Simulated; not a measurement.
# CaGe2N3: what a guessed cell relaxes into, part 3 of 3

Where does this trial cell of CaGe2N3 go when cell and atoms are let free?

DFT PBE, scalar-relativistic, plane waves, PAW. Earlier steps stand in the parts before.

**4. Relaxation on the finer mesh**

The end of the coarse run is made exact in the group found at a tolerance of 0.06 Å and reduced to its primitive cell.

input.yaml

```yaml
crystal:
  lattice:
    - [3.9440657119, 0.0, 0.0]
    - [-1.9720328559, 3.4156611007, 0.0]
    - [0.0, 0.0, 8.8544093449]
  atoms:
    - { symbol: Ca, position: [0.0, 0.0, 0.5] }
    - { symbol: Ge, position: [0.0, 0.0, 0.851358131] }
    - { symbol: Ge, position: [0.0, 0.0, 0.148641869] }
    - { symbol: "N", position: [0.5, 0.0, 0.0] }
    - { symbol: "N", position: [0.0, 0.5, 0.0] }
    - { symbol: "N", position: [0.5, 0.5, 0.0] }
basis:
  ecutwfc: 420
kpoints:
  mp_grid: { grid: [12, 12, 4] }
hamiltonian:
  xc: pbe
scf:
  occupations: { method: gaussian, width: 0.1 }
output:
  forces: true
  stress: true
  eigenvalues: true
relax:
  adjacent_minimum: "off"
  f_tol: 0.01
  max_steps: 80
  cell: { stress_tol: 0.05 }
```

The run is started by

```
dft run input.yaml --threads 1 --pin off --max-ram 2560MiB --backend cpu --events-out ev --progress --plain --runs-dir out
```

Log:

```text
Warning: RAYON_NUM_THREADS=1 ignored (pool sized by the plan → 1); use --threads N
Engine: dft, aarch64-unknown-linux-gnu
Pseudopotentials: kind: paw
Pseudopotential: Ca, paw, valence charge 10, recommended cutoff 420 eV (normal), Ca.paw
Pseudopotential: Ge, paw, valence charge 14, recommended cutoff 420 eV (normal), Ge.paw
Pseudopotential: N, paw, valence charge 5, recommended cutoff 420 eV (normal), N.paw
Functional definition: PBE
  parameter kappa = 0.804
  parameter beta = 0.06672455060314922
  exchange = pbe_x(kappa = kappa, mu = beta*pi^2/3)
  correlation = pbe_c(beta = beta)
Crystal: 6 atoms, lattice volume = 119.283 Å³
Basis set: ecut = 420 eV, 2369 PW (Γ), exchange–correlation on 54×54×120 points (8 copies of the dense FFT grid, shifted against one another)
Bands: 33, of which v1, the nominal top of the filled ones, is band 27 counted from 1 (26 counted from 0)
Symmetry: 24 space group operations
Space group: P6/mmm (ITA 191), of the structure as read, at distance tolerance 4.9e-5 Å
k-points: 57 of 576
Non-local potential: Ca, projectors of the file, l = 0: 3, l = 1: 2, l = 2: 2
Non-local potential: Ge, projectors of the file, l = 0: 2, l = 1: 2, l = 2: 3, l = 3: 1
Non-local potential: N, projectors of the file, l = 0: 2, l = 1: 2, l = 2: 1
PAW form: soft (Blöchl's): semilocal exchange-correlation on the pseudo side does not see the compensation charge
PAW one-centre angular grid: Ca, 110 points (default); XC on 64 Gauss nodes
PAW one-centre angular grid: Ge, 590 points (default); XC on 64 Gauss nodes
PAW one-centre angular grid: N, 110 points (default); XC on 64 Gauss nodes
Initial density: superposition of atomic densities (neutral atoms: chi_scale 0, normalization atom), corrected by the library's trained network
Initial wavefunctions: pseudopotential atomic-orbital guess
Functional: x = pbe(κ = 0.804, μ = 0.2195149727645171), c = pbe(β = 0.06672455060314922)
SCF iter   1: F=—  HF=-11548.603024 eV  |F-HF|=—  |Δ(HF+E_count)|=         —  Δρ=1.67e-2  dr2=8.21e-1  ethr=1.77e-3  ⟨swp⟩=8.0  Hψ=8502  notcnv=0
preconditioner: auto → LDOS  [metal: Δε(μ)=0.036 eV  Ē_g=7.384 eV  σ=0.100 eV  W_gap=0.20  n_scr=36 (ndim 8)  ℏωp=16.4 eV  f_vac=0.017  D(μ)=3.29/eV (n_scr^D=24)  β→1.0]
SCF iter   2: F=—  HF=-11548.506606 eV  |F-HF|=—  |Δ(HF+E_count)|=   9.64e-2  Δρ=5.28e-3  dr2=4.04e-2  ethr=1.55e-3  ⟨swp⟩=2.1  Hψ=2843  notcnv=0  defer=80
SCF iter   3: F=—  HF=-11548.501761 eV  |F-HF|=—  |Δ(HF+E_count)|=   4.85e-3  Δρ=1.25e-3  dr2=8.16e-3  ethr=7.62e-5  ⟨swp⟩=2.7  Hψ=3290  notcnv=0  defer=80
SCF iter   4: F=—  HF=-11548.501050 eV  |F-HF|=—  |Δ(HF+E_count)|=   7.10e-4  Δρ=4.45e-4  dr2=1.01e-3  ethr=1.54e-5  ⟨swp⟩=1.3  Hψ=2065  notcnv=0  defer=80
SCF iter   5: F=—  HF=-11548.500986 eV  |F-HF|=—  |Δ(HF+E_count)|=   6.37e-5  Δρ=1.46e-4  dr2=9.68e-5  ethr=1.91e-6  ⟨swp⟩=2.1  Hψ=3232  notcnv=0  defer=80
SCF iter   6: F=—  HF=-11548.500891 eV  |F-HF|=—  |Δ(HF+E_count)|=   9.54e-5  Δρ=5.28e-5  dr2=1.75e-5  ethr=1.83e-7  ⟨swp⟩=2.0  Hψ=2450  notcnv=0  defer=80
SCF iter   7: F=—  HF=-11548.500889 eV  |F-HF|=—  |Δ(HF+E_count)|=   1.96e-6  Δρ=1.77e-5  dr2=1.17e-6  ethr=3.30e-8  ⟨swp⟩=2.5  Hψ=2946  notcnv=0  defer=80
SCF iter   8: F=-11548.500889 eV  HF=-11548.500889 eV  |F-HF|=2.71e-8  |Δ(HF+E_count)|=   1.26e-7  Δρ=4.89e-6  dr2=4.23e-8  ethr=1.89e-10  ⟨swp⟩=7.8  Hψ=8317  notcnv=0
SCF 1 converged in 8 iterations: F = -11548.500889 eV  dr2 = 4.23e-8
relax step   1: F+E_penalty+E_count = -11548.50088925 eV  Δ(F+E_penalty+E_count) = +0.000e0 eV  max|allowed force component| = 1.892e-2 eV/Å  Δτ_max = 0.0000 Å  P = +0.014 GPa  Ω = 119.283 Å³  (8 SCF iters, dr2 threshold 1.00e-7 eV, accepted)
Crystal: 6 atoms, lattice volume = 119.275 Å³
Initial density: handed on by an earlier stage of this run
Initial wavefunctions: those handed on with the density
iter 1 solved again at ethr=5.32e-7 eV; its pass at ethr=3.10e-3 eV (dr2=2.82e-4 eV) is discarded
SCF iter   1: F=—  HF=-11548.501050 eV  |F-HF|=—  |Δ(HF+E_count)|=         —  Δρ=1.70e-4  dr2=2.81e-4  ethr=5.32e-7  ⟨swp⟩=1.0  Hψ=7613  notcnv=0
preconditioner: auto → LDOS  [metal: Δε(μ)=0.017 eV  Ē_g=7.313 eV  σ=0.100 eV  W_gap=0.10  n_scr=36 (ndim 8)  ℏωp=16.3 eV  f_vac=0.012  D(μ)=3.81/eV (n_scr^D=36)  β→1.0]
SCF iter   2: F=—  HF=-11548.501031 eV  |F-HF|=—  |Δ(HF+E_count)|=   1.90e-5  Δρ=6.84e-5  dr2=1.46e-5  ethr=5.31e-7  ⟨swp⟩=1.3  Hψ=1908  notcnv=0
SCF iter   3: F=—  HF=-11548.500954 eV  |F-HF|=—  |Δ(HF+E_count)|=   7.76e-5  Δρ=4.13e-5  dr2=1.26e-5  ethr=2.76e-8  ⟨swp⟩=2.0  Hψ=3324  notcnv=0
SCF iter   4: F=—  HF=-11548.500952 eV  |F-HF|=—  |Δ(HF+E_count)|=   1.40e-6  Δρ=9.20e-6  dr2=3.08e-7  ethr=2.37e-8  ⟨swp⟩=2.4  Hψ=3003  notcnv=0
SCF iter   5: F=—  HF=-11548.500952 eV  |F-HF|=—  |Δ(HF+E_count)|=   5.09e-8  Δρ=4.28e-6  dr2=3.72e-8  ethr=5.82e-10  ⟨swp⟩=2.0  Hψ=2948  notcnv=0
SCF iter   6: F=-11548.500952 eV  HF=-11548.500952 eV  |F-HF|=7.64e-10  |Δ(HF+E_count)|=   1.13e-8  Δρ=1.60e-6  dr2=3.62e-9  ethr=4.22e-11  ⟨swp⟩=4.3  Hψ=5893  notcnv=0
SCF 2 converged in 6 iterations: F = -11548.500952 eV  dr2 = 3.62e-9
relax step   2: F+E_penalty+E_count = -11548.50095216 eV  Δ(F+E_penalty+E_count) = -6.292e-5 eV  max|allowed force component| = 8.151e-3 eV/Å  Δτ_max = 0.0010 Å  P = -0.004 GPa  Ω = 119.275 Å³  energy of the carried Pulay correction = +9.709e-6 eV  (6 SCF iters, dr2 threshold 2.24e-8 eV, accepted)
Initial wavefunctions: pseudopotential atomic-orbital guess (no wavefunctions were taken with the density)
iter 1 solved again at ethr=9.53e-6 eV; its pass at ethr=3.10e-3 eV (dr2=5.05e-3 eV) is discarded
SCF iter   1: F=—  HF=-11548.501064 eV  |F-HF|=—  |Δ(HF+E_count)|=         —  Δρ=5.16e-6  dr2=1.86e-8  ethr=9.53e-6  ⟨swp⟩=2.2  Hψ=11381  notcnv=0
eigensolver tolerance schedule: the retry pair's looser diagonalisation over-reported the residual by 271601.79 of it (diagonalisation noise at an unbounded share of the residual, at the tolerance the schedule requests for it); recorded, not acted on — ethr = c·dr2/N_el stays at c = 1.0e-1
preconditioner: auto → LDOS  [metal: Δε(μ)=0.016 eV  Ē_g=7.317 eV  σ=0.100 eV  W_gap=0.09  n_scr=36 (ndim 8)  ℏωp=16.3 eV  f_vac=0.011  D(μ)=3.81/eV (n_scr^D=36)  β→1.0]
SCF iter   2: F=—  HF=-11548.500993 eV  |F-HF|=—  |Δ(HF+E_count)|=   7.11e-5  Δρ=5.47e-6  dr2=2.82e-8  ethr=3.51e-11  ⟨swp⟩=4.0  Hψ=5710  notcnv=0
SCF iter   3: F=—  HF=-11548.500993 eV  |F-HF|=—  |Δ(HF+E_count)|=   1.13e-8  Δρ=2.40e-6  dr2=4.98e-9  ethr=3.51e-11  ⟨swp⟩=2.0  Hψ=3300  notcnv=0
SCF iter   4: F=—  HF=-11548.500993 eV  |F-HF|=—  |Δ(HF+E_count)|=  3.06e-10  Δρ=1.16e-6  dr2=1.68e-9  ethr=9.39e-12  ⟨swp⟩=2.1  Hψ=3342  notcnv=0
SCF iter   5: F=—  HF=-11548.500993 eV  |F-HF|=—  |Δ(HF+E_count)|=  3.97e-10  Δρ=2.88e-7  dr2=1.56e-10  ethr=3.16e-12  ⟨swp⟩=2.0  Hψ=3296  notcnv=0
SCF iter   6: F=-11548.500993 eV  HF=-11548.500993 eV  |F-HF|=3.27e-11  |Δ(HF+E_count)|=  4.73e-11  Δρ=1.77e-7  dr2=5.03e-11  ethr=1.00e-12  ⟨swp⟩=5.0  Hψ=7009  notcnv=0
SCF 3 converged in 6 iterations: F = -11548.500993 eV  dr2 = 5.03e-11
relax step   3: F+E_penalty+E_count = -11548.50099258 eV  Δ(F+E_penalty+E_count) = -4.042e-5 eV  max|allowed force component| = 8.144e-3 eV/Å  Δτ_max = 0.0000 Å  P = -0.003 GPa  Ω = 119.275 Å³  stress off target by 9.39e-2 GPa  SCF on the basis re-selected at this cell (its energy is not comparable with the rows above)  (6 SCF iters)
basis re-selected at this cell: Δ(F+E_penalty+E_count) = -4.042e-5 eV, ΔP = +0.000 GPa vs the last step (what re-selecting the basis moved, of the pressure what is left beyond the Pulay correction that the steps carried, after the strain that the cell walked since its last selection, with what the two solves' SCF thresholds leave and, on support functions, any second-order correction that the steps lacked; it is no measure of the basis error at this ecutwfc). This SCF's stress stands 9.39e-2 GPa from its target on what of the cell is left free (relax.cell.stress_tol is 5.00e-2 GPa) and its largest allowed force component is 8.14e-3 eV/Å (relax.f_tol is 1.00e-2 eV/Å): not within both, so this SCF does not close the relaxation
Crystal: 6 atoms, lattice volume = 119.224 Å³
iter 1 solved again at ethr=2.41e-6 eV; its pass at ethr=3.10e-3 eV (dr2=1.28e-3 eV) is discarded
SCF iter   1: F=—  HF=-11548.501237 eV  |F-HF|=—  |Δ(HF+E_count)|=         —  Δρ=3.26e-4  dr2=1.27e-3  ethr=2.41e-6  ⟨swp⟩=2.0  Hψ=7706  notcnv=0
preconditioner: auto → LDOS  [metal: Δε(μ)=0.017 eV  Ē_g=7.313 eV  σ=0.100 eV  W_gap=0.09  n_scr=36 (ndim 8)  ℏωp=16.3 eV  f_vac=0.011  D(μ)=3.77/eV (n_scr^D=36)  β→1.0]
SCF iter   2: F=—  HF=-11548.501144 eV  |F-HF|=—  |Δ(HF+E_count)|=   9.22e-5  Δρ=1.44e-4  dr2=7.26e-5  ethr=2.40e-6  ⟨swp⟩=1.3  Hψ=1905  notcnv=0
SCF iter   3: F=—  HF=-11548.501062 eV  |F-HF|=—  |Δ(HF+E_count)|=   8.26e-5  Δρ=9.05e-5  dr2=5.89e-5  ethr=1.37e-7  ⟨swp⟩=2.0  Hψ=3323  notcnv=0
SCF iter   4: F=—  HF=-11548.501056 eV  |F-HF|=—  |Δ(HF+E_count)|=   5.44e-6  Δρ=1.63e-5  dr2=1.11e-6  ethr=1.11e-7  ⟨swp⟩=2.0  Hψ=2342  notcnv=0
SCF iter   5: F=—  HF=-11548.501056 eV  |F-HF|=—  |Δ(HF+E_count)|=   9.32e-7  Δρ=8.87e-6  dr2=1.31e-7  ethr=2.10e-9  ⟨swp⟩=2.0  Hψ=3199  notcnv=0
SCF iter   6: F=-11548.501055 eV  HF=-11548.501055 eV  |F-HF|=1.36e-9  |Δ(HF+E_count)|=   5.26e-8  Δρ=3.25e-6  dr2=1.39e-8  ethr=4.16e-11  ⟨swp⟩=5.3  Hψ=7176  notcnv=0
SCF 4 converged in 6 iterations: F = -11548.501055 eV  dr2 = 1.39e-8
relax step   4: F+E_penalty+E_count = -11548.50105547 eV  Δ(F+E_penalty+E_count) = -6.289e-5 eV  max|allowed force component| = 1.087e-3 eV/Å  Δτ_max = 0.0012 Å  P = +0.007 GPa  Ω = 119.224 Å³  energy of the carried Pulay correction = -5.108e-6 eV  (6 SCF iters, dr2 threshold 2.20e-8 eV, accepted)
iter 1 solved again at ethr=9.43e-6 eV; its pass at ethr=3.10e-3 eV (dr2=5.00e-3 eV) is discarded
SCF iter   1: F=—  HF=-11548.501103 eV  |F-HF|=—  |Δ(HF+E_count)|=         —  Δρ=6.62e-6  dr2=3.09e-8  ethr=9.43e-6  ⟨swp⟩=2.1  Hψ=11370  notcnv=0
eigensolver tolerance schedule: the retry pair's looser diagonalisation over-reported the residual by 161625.86 of it (diagonalisation noise at an unbounded share of the residual, at the tolerance the schedule requests for it); recorded, not acted on — ethr = c·dr2/N_el stays at c = 1.0e-1
preconditioner: auto → LDOS  [metal: Δε(μ)=0.014 eV  Ē_g=7.321 eV  σ=0.100 eV  W_gap=0.08  n_scr=36 (ndim 8)  ℏωp=16.3 eV  f_vac=0.010  D(μ)=3.79/eV (n_scr^D=36)  β→1.0]
SCF iter   2: F=—  HF=-11548.501032 eV  |F-HF|=—  |Δ(HF+E_count)|=   7.12e-5  Δρ=6.10e-6  dr2=4.11e-8  ethr=5.84e-11  ⟨swp⟩=4.0  Hψ=5603  notcnv=0
SCF iter   3: F=—  HF=-11548.501032 eV  |F-HF|=—  |Δ(HF+E_count)|=   2.02e-8  Δρ=2.31e-6  dr2=5.58e-9  ethr=5.84e-11  ⟨swp⟩=2.0  Hψ=3310  notcnv=0
SCF iter   4: F=—  HF=-11548.501032 eV  |F-HF|=—  |Δ(HF+E_count)|=  8.73e-11  Δρ=7.88e-7  dr2=1.35e-9  ethr=1.05e-11  ⟨swp⟩=2.0  Hψ=3354  notcnv=0
SCF iter   5: F=—  HF=-11548.501032 eV  |F-HF|=—  |Δ(HF+E_count)|=  2.91e-10  Δρ=2.75e-7  dr2=2.05e-10  ethr=2.54e-12  ⟨swp⟩=2.0  Hψ=3252  notcnv=0
SCF iter   6: F=—  HF=-11548.501032 eV  |F-HF|=—  |Δ(HF+E_count)|=  3.64e-11  Δρ=1.72e-7  dr2=1.02e-10  ethr=1.00e-12  ⟨swp⟩=4.7  Hψ=6876  notcnv=0
SCF iter   7: F=-11548.501032 eV  HF=-11548.501032 eV  |F-HF|=7.28e-12  |Δ(HF+E_count)|=  1.09e-11  Δρ=3.76e-8  dr2=5.95e-12  ethr=1.00e-12  ⟨swp⟩=4.0  Hψ=5495  notcnv=0
SCF 5 converged in 7 iterations: F = -11548.501032 eV  dr2 = 5.95e-12
relax step   5: F+E_penalty+E_count = -11548.50103219 eV  Δ(F+E_penalty+E_count) = +2.327e-5 eV  max|allowed force component| = 1.091e-3 eV/Å  Δτ_max = 0.0000 Å  P = +0.007 GPa  Ω = 119.224 Å³  stress off target by 1.52e-2 GPa  SCF on the basis re-selected at this cell (its energy is not comparable with the rows above)  (7 SCF iters)
basis re-selected at this cell: Δ(F+E_penalty+E_count) = +2.327e-5 eV, ΔP = -0.000 GPa vs the last step (what re-selecting the basis moved, of the pressure what is left beyond the Pulay correction that the steps carried, after the strain that the cell walked since its last selection, with what the two solves' SCF thresholds leave and, on support functions, any second-order correction that the steps lacked; it is no measure of the basis error at this ecutwfc). This SCF's stress stands 1.52e-2 GPa from its target on what of the cell is left free (relax.cell.stress_tol is 5.00e-2 GPa) and its largest allowed force component is 1.09e-3 eV/Å (relax.f_tol is 1.00e-2 eV/Å): within both
SCF converged after 7 iterations
Free energy (F): -11548.501032 eV
Harris-Foulkes:  -11548.501032 eV  (|F-HF|=7.28e-12)
Internal energy: -11548.482090 eV  (E = F + TS)
E sigma→0 (E₀):  -11548.491561 eV
Entropy (-TS):   -0.018942 eV (-3.157 meV/atom)
Fermi energy:    6.375721 eV
--- Per-component energies (eV) ---
  E_band       = -550.139591
  E_kinetic    = 865.241960
  E_local      = -8917.310388  (includes V_loc(G=0)·N_el)
  E_nonlocal   = 1035.347569
  E_hartree    = 3857.647442
  E_xc         = -461.953142
  E_vxc        = -520.301376  (∫ρ·V_xc dr)
  E_paw        = -5267.674080  (= ΣΔE_a)
  E_vpaw       = -728.413116  (= ΣTr[D̂ρ^β])
  E_aug_tail   = 0.000700  (compensation charges beyond the density's cutoff)
  E_ewald      = -2659.782152
  E_smearing   = -0.018942  (= −TS)
  E_closure    = 0.000000  (closes the sum)
  Σ components = -11548.501032   (vs F -11548.501032, Δ=0.00e0)
--- Forces (eV/Å), atoms counted from 1 ---
  atom   1  Ca     0.00000000    -0.00000000     0.00000000
  atom   2  Ge     0.00000000    -0.00000000     0.00109062
  atom   3  Ge     0.00000000    -0.00000000    -0.00109062
  atom   4  N      0.00000000     0.00000000     0.00000000
  atom   5  N     -0.00000000     0.00000000     0.00000000
  atom   6  N      0.00000000     0.00000000     0.00000000
  max |Σ_I F_I| component: 1.16e-18 eV/Å
--- Stress (GPa, compression-positive) ---
        0.002600      -0.000000       0.000000
       -0.000000       0.002600       0.000000
        0.000000       0.000000       0.015238
  P = ⅓ Tr σ = 0.0068 GPa (0.068 kbar)
--- Band table (eV; the first three rows and the last of 57) ---
  k-point 0: bands = ["-35.8119", "-18.7188", "-18.6924", "-18.6924", "-18.6855", "-18.6855", "-18.6808", "-18.6808", "-18.6237", "-18.6237", "-18.5841", "-16.7750", "-16.7750", "-16.7520", "-12.5266", "-4.6850", "-4.6850", "-2.8715", "-1.5561", "-0.7335", "-0.2664", "-0.2664", "3.5118", "3.7715", "5.7007", "5.8911", "5.8911", "8.7329", "8.7329", "8.7654", "8.7654", "9.0499", "9.6988"]
  k-point 1: bands = ["-35.8119", "-18.7197", "-18.6924", "-18.6924", "-18.6855", "-18.6855", "-18.6808", "-18.6808", "-18.6237", "-18.6237", "-18.5831", "-16.7750", "-16.7750", "-16.7521", "-12.5264", "-4.6850", "-4.6850", "-2.8959", "-1.5561", "-0.6655", "-0.2665", "-0.2665", "3.1408", "4.2189", "5.4764", "5.8911", "5.8911", "8.7347", "8.7347", "8.8937", "8.8937", "9.1099", "9.6994"]
  k-point 2: bands = ["-35.8119", "-18.7206", "-18.6924", "-18.6924", "-18.6854", "-18.6854", "-18.6808", "-18.6808", "-18.6238", "-18.6238", "-18.5821", "-16.7750", "-16.7750", "-16.7522", "-12.5263", "-4.6850", "-4.6850", "-2.9193", "-1.5562", "-0.5962", "-0.2667", "-0.2667", "2.9402", "4.5984", "5.1559", "5.8904", "5.8904", "8.7365", "8.7365", "9.1543", "9.1543", "9.1724", "9.4468"]
  k-point 56: bands = ["-35.8029", "-18.7183", "-18.6987", "-18.6987", "-18.6848", "-18.6848", "-18.6765", "-18.6765", "-18.6260", "-18.6260", "-18.5776", "-16.8410", "-16.8410", "-16.7378", "-9.6274", "-9.6274", "-7.5571", "-0.7213", "-0.6377", "1.8221", "1.8221", "2.4020", "2.4020", "3.4088", "5.8836", "6.8906", "6.8906", "6.9914", "6.9914", "7.7449", "7.7449", "8.8818", "9.4304"]
--- Relaxed structure (3 steps of the walk, 3 accepted, 2 SCFs on fresh bases) ---
  F+E_penalty+E_count = -11548.50103219 eV   max|allowed force component| = 1.091e-3 eV/Å   (the final SCF, on the basis selected at the relaxed cell)
  cell:  # Å, volume = 119.2243 Å³
    - [3.9405431345108703, -2.8841709958665228e-11, 0.0]
    - [-1.9702715672304574, 3.4126104592091946, 0.0]
    - [0.0, 0.0, 8.865879810545325]
  atoms:
    - { symbol: Ca, position: [1.8658483734848582e-35, 1.3215299101985538e-36, 0.5] }
    - { symbol: Ge, position: [2.6114287763100243e-37, -7.194996176886929e-36, 0.8511028797588611] }
    - { symbol: Ge, position: [1.1630062917017523e-35, -7.341832832577426e-37, 0.14889712024113888] }
    - { symbol: N, position: [0.5, 0.0, 0.0] }
    - { symbol: N, position: [2.7755575615628914e-17, 0.5, 0.0] }
    - { symbol: N, position: [0.49999999999999994, 0.5, 0.0] }
```

Wall time 77 s (1 thread of Arm Neoverse V1, shared host); peak memory 0.48 GiB.

Relaxation path:

| step | energy from step 1 (eV/cell) | largest force component (eV/Å) | pressure (GPa) | volume (Å³) |
| --- | --- | --- | --- | --- |
| 1 | 0.0000 | 0.0189 | 0.01 | 119.28 |
| 2 | -0.0001 | 0.0082 | 0.00 | 119.28 |
| 3 | -0.0001 | 0.0081 | 0.00 | 119.28 |
| 4 | -0.0002 | 0.0011 | 0.01 | 119.22 |
| 5 | -0.0001 | 0.0011 | 0.01 | 119.22 |

Step 1 is the start. Steps 3, 5 each repeat the geometry before them on a plane-wave basis chosen anew, so the energy can jump there without any move.

|  | before | after | change |
| --- | --- | --- | --- |
| a (Å) | 3.944 | 3.941 | -0.1 % |
| b (Å) | 3.944 | 3.941 | -0.1 % |
| c (Å) | 8.854 | 8.866 | +0.1 % |
| volume (Å³/atom) | 19.88 | 19.87 | 0.0 % |
| shortest distance (Å) | 1.972 | 1.970 | -0.1 % |
| space group (0.01 Å) | P6/mmm | P6/mmm | same |

Forces and stress were held to the start's 24 operations: a distortion of lower symmetry was not tested.

**5. Changed: xc_grid 3**

input.yaml

```yaml
crystal:
  lattice:
    - [3.9405431345, 0.0, 0.0]
    - [-1.9702715672, 3.4126104592, 0.0]
    - [0.0, 0.0, 8.8658798105]
  atoms:
    - { symbol: Ca, position: [0.0, 0.0, 0.5] }
    - { symbol: Ge, position: [0.0, 0.0, 0.8511028798] }
    - { symbol: Ge, position: [0.0, 0.0, 0.1488971202] }
    - { symbol: "N", position: [0.5, 0.0, 0.0] }
    - { symbol: "N", position: [0.0, 0.5, 0.0] }
    - { symbol: "N", position: [0.5, 0.5, 0.0] }
basis:
  ecutwfc: 420
  xc_grid: 3
kpoints:
  mp_grid: { grid: [12, 12, 4] }
hamiltonian:
  xc: pbe
scf:
  occupations: { method: gaussian, width: 0.1 }
output:
  forces: true
  eigenvalues: true
  stress: true
```

The run is started by

```
dft run input.yaml --threads 1 --pin off --max-ram 2560MiB --backend cpu --events-out ev --progress --plain --runs-dir out
```

Log (excerpt; [...] marks lines left out):

```text
Warning: RAYON_NUM_THREADS=1 ignored (pool sized by the plan → 1); use --threads N
[...]
[... 5 set-up lines as earlier in the session ...]
[...]
Crystal: 6 atoms, lattice volume = 119.224 Å³
[...]
  atom   3  Ge     0.00000000    -0.00000000    -0.00114549
  atom   4  N      0.00000000     0.00000000     0.00000000
  atom   5  N     -0.00000000     0.00000000     0.00000000
  atom   6  N     -0.00000000    -0.00000000     0.00000000
[...]
--- Stress (GPa, compression-positive) ---
        0.002575      -0.000000      -0.000000
       -0.000000       0.002575       0.000000
       -0.000000       0.000000       0.015444
  P = ⅓ Tr σ = 0.0069 GPa (0.069 kbar)
--- Band table (eV; the first three rows and the last of 57) ---
[...]
```

Run time: 14 s. Hardware: 1 thread of Arm Neoverse V1, shared host; peak memory 0.49 GiB.

| run | ending | energy change | pressure (GPa) | gap (eV) | force (eV/Å) | cycles | time |
| --- | --- | --- | --- | --- | --- | --- | --- |
| step 4 | converged | 0 | 0.0 | 0.00 | 0.00 | - | 77 s |
| variant | converged | 0.0 meV/atom | 0.0 | 0.00 | 0.00 | 8 | 14 s |

Changing the numerical grids hardly moves the energy: 0.0 meV/atom.

**6. Outcome**

This closing draws on all 3 parts. Changes of volume or cell count from the first structure of part 1.

```
                                                              quantity                                                                       value
                                symmetry at the end (tolerance 0.05 Å)                                                space group P6/mmm (No. 191)
                                                     conventional cell  a = 3.941 Å, b = 3.941 Å, c = 8.866 Å, α = 90.00°, β = 90.00°, γ = 120.00°
                                                                volume                                                               19.87 Å³/atom
energy over the elements (uncorrected; H, N, O, F and Cl as molecules)                                                               +1.73 eV/atom
                                                       gap on the mesh                                                                none (metal)
```

**Reading.** The space group P6/mmm (No. 191) is kept, and the volume per atom grows by 14.8 % from the first guess. With a positive formation energy it can't be a ground state. No finished test with a distortion of lower symmetry is shown, so the end may be a saddle point. Spin polarisation is off in the runs that give these values; a magnetic solution could lie lower.
